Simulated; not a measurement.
# VN: stress in a strained cell

Aim: deform VN (equal xx and yy strain of +1 %) and compute stress, forces and field gradients with LAPW, PAW and all-electron datasets made for the crystal.

Program: an electronic-structure code. Level of theory: DFT PBEsol, scalar-relativistic. These are calculated values, not measurements.

## (1) The structure to begin with

The structure is cubic, space group Fm-3m (No. 225). Conventional cell: a = 4.128 Å, b = 4.128 Å, c = 4.128 Å, α = 90.00°, β = 90.00°, γ = 90.00°. V (site symmetry m-3m) is surrounded by 6 N at 2.06 Å. N (site symmetry m-3m) has 6 V at 2.06 Å as nearest neighbours.

Coordinates:

```cif
data_structure
_symmetry_space_group_name_H-M 'P 1'
_symmetry_Int_Tables_number 1
_cell_length_a 2.9189
_cell_length_b 2.9189
_cell_length_c 2.9189
_cell_angle_alpha 60.000
_cell_angle_beta 60.000
_cell_angle_gamma 60.000
_cell_volume 17.59
loop_
_atom_site_label
_atom_site_type_symbol
_atom_site_fract_x
_atom_site_fract_y
_atom_site_fract_z
_atom_site_occupancy
V1 V 0.00000 0.00000 0.00000 1
N1 N 0.50000 0.50000 0.50000 1
```

Atoms are numbered in the order of the input: V1, N2.

## (2) The deformed structure

Space group Fm-3m before, I4/mmm after.

## (3) All-electron LAPW

input.yaml reads:

```yaml
crystal:
  lattice:
    - [0.0, 2.08464, 2.064]
    - [2.08464, 0.0, 2.064]
    - [2.08464, 2.08464, 0.0]
  atoms:
    - { symbol: V, position: [0.0, 0.0, 0.0], spin: 1.5 }
    - { symbol: "N", position: [0.5, 0.5, 0.5] }
magnetization:
  spin_polarized: true
kpoints:
  mp_grid: { grid: [14, 14, 14] }
  band_path:
    path:
      - [0.0, 0.0, 0.0]
      - [0.0, 0.5, 0.5]
      - [0.25, 0.75, 0.5]
      - [0.0, 0.5, 0.0]
      - [0.0, 0.0, 0.0]
      - [0.5, 0.5, 0.0]
      - [0.3775125, 0.6224875, 0.0]
      - [-0.3775125, 0.3775125, 0.0]
      - [0.0, 0.0, 0.0]
    npoints: 5
scf:
  occupations: { method: fermi_dirac, width: 0.08 }
hamiltonian:
  xc: pbesol
  pseudopotentials: { kind: all_electron, lapw: { basis_error: 0.001 } }
output:
  forces: true
  stress: true
  eigenvalues: true
```

Launch:

```
$ dft run input.yaml --threads 1 --pin off --max-ram 3072MiB --backend cpu --events-out ev --progress --plain --runs-dir out
```

## (4) PAW on the default files

input.yaml reads:

```yaml
crystal:
  lattice:
    - [0.0, 2.08464, 2.064]
    - [2.08464, 0.0, 2.064]
    - [2.08464, 2.08464, 0.0]
  atoms:
    - { symbol: V, position: [0.0, 0.0, 0.0], spin: 1.5 }
    - { symbol: "N", position: [0.5, 0.5, 0.5] }
magnetization:
  spin_polarized: true
kpoints:
  mp_grid: { grid: [14, 14, 14] }
scf:
  occupations: { method: fermi_dirac, width: 0.08 }
hamiltonian:
  xc: pbesol
  pseudopotentials: { kind: paw }
output:
  forces: true
  stress: true
  eigenvalues: true
  efg: { contact_densities: true }
```

## (5) All-electron PAW on datasets made for the crystal

input.yaml: that of step 4 with these lines changed.

```diff
@@ -16,3 +16,3 @@
   xc: pbesol
-  pseudopotentials: { kind: paw }
+  pseudopotentials: { kind: all_electron, datasets: crystal }
 output:
```

(Steps that only read results are left out.)

Q: Predict the outcome of this session. Wanted: pressure; largest shear or deviatoric stress.

**Answer**, as computed:

```
                                 quantity                                                 value
                                 pressure  LAPW -17.94, PAW -17.84, crystal datasets -17.94 GPa
largest shear or deviatoric stress (LAPW)                                              2.50 GPa
```

In words: The largest part of the stress beyond the pressure is 2.50 GPa in size, in the zz component; the atoms are carried along and not relaxed. No run of the undeformed cell stands beside it, so the pressure holds what the given cell had before the change. PAW: stress within 0.10 GPa of LAPW. Crystal datasets: stress within 0.01 GPa of LAPW.

Time and hardware: 3 timed runs behind this (inputs of 2 atoms) needed 13 to 94 s of wall time each, on one thread of Arm Neoverse V1. The hosts were shared, and the program was a development build.
